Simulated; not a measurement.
The same calculation of BrHOSi, SMILES O[Si]Br as a Python script and as an input file (Python API).

Script `brhosi_opt.py`:
```python
import dft as az
import numpy as np

GEOMETRY = """
O    -0.90400    0.43230   -0.44600
Si   -0.53830   -0.78460    0.54030
Br    1.63860   -0.72970    0.68780
H    -0.14080    1.02170   -0.80240
"""

mol = az.Crystal.molecule()
for line in GEOMETRY.strip().splitlines():
    symbol, *xyz = line.split()
    mol = mol.atom(symbol, [float(v) for v in xyz])

job = mol.calculation().basis(gaussian="def2-SVP").functional("PBE")
symbols = [site.symbol for site in mol.cartesian_sites]
start = np.array([site.position_ang for site in mol.cartesian_sites], dtype=float)
def progress(event):
    if event["event"] == "relax_step":
        row = event["data"]
        print(f"step {row['step']:3d}  E = {row['lagrangian_ev']:.6f} eV  max force {row['allowed_force_max_ev_ang']:.4f} eV/A")


report = job.relax(force_tolerance=0.005, max_steps=100).session().plan().execute(on_event=progress).report
end = np.array(report["positions_ang"])

print(f"E = {report['free_energy_ev']:.6f} eV = {report['free_energy_ev'] / 27.211386246:.7f} Ha")
print("converged:", report["converged"], " doubts:", report["published_state_doubts"] or "none")

print("final positions (A) and the move of each atom")
for symbol, xyz, old in zip(symbols, end, start):
    print(f"{symbol:2s} {xyz[0]:10.5f} {xyz[1]:10.5f} {xyz[2]:10.5f}   {np.linalg.norm(xyz - old):7.4f}")
with open("brhosi_opt.xyz", "w") as handle:
    handle.write(f"{len(symbols)}\nrelaxed BrHOSi\n")
    handle.writelines(f"{s:2s} {x:11.6f} {y:11.6f} {z:11.6f}\n" for s, (x, y, z) in zip(symbols, end))
```

```console
$ python brhosi_opt.py
step   1  E = -79959.325753 eV  max force 2.9129 eV/A
step   2  E = -79959.539445 eV  max force 1.2075 eV/A
step   3  E = -79959.554989 eV  max force 0.4327 eV/A
step   4  E = -79959.570074 eV  max force 0.1134 eV/A
step   5  E = -79959.571816 eV  max force 0.0534 eV/A
step   6  E = -79959.571966 eV  max force 0.0085 eV/A
step   7  E = -79959.571973 eV  max force 0.0016 eV/A
E = -79959.572001 eV = -2938.4600725 Ha
converged: True  doubts: none
final positions (A) and the move of each atom
O    -0.90616    0.47786   -0.46705    0.0502
Si   -0.59766   -0.81619    0.55093    0.0681
Br    1.71093   -0.72663    0.69590    0.0729
H    -0.15162    1.00466   -0.80008    0.0203
```

`input.yaml`:
```yaml
crystal:
  periodic: [false, false, false]
  atoms:
    - { symbol: O, position_ang: [-0.904, 0.4323, -0.446] }
    - { symbol: Si, position_ang: [-0.5383, -0.7846, 0.5403] }
    - { symbol: Br, position_ang: [1.6386, -0.7297, 0.6878] }
    - { symbol: H, position_ang: [-0.1408, 1.0217, -0.8024] }
basis:
  gaussian:
    orbitals: def2-SVP
hamiltonian:
  xc: pbe
relax:
  f_tol: 0.005
  max_steps: 100
```

Notes:
- Total energies depend on the basis set; only differences at equal settings carry meaning.
- The end point is the stationary point reached from this start; no frequency run checks that it is a minimum, and the basis set is modest.
- Wall time of the script: 6.4 s on 1 thread of Intel(R) Xeon(R) 6975P-C (Granite Rapids), with other jobs on the host, peak memory 0.21 GiB.

(Lines on the test bed's own set-up are left out of the output.)
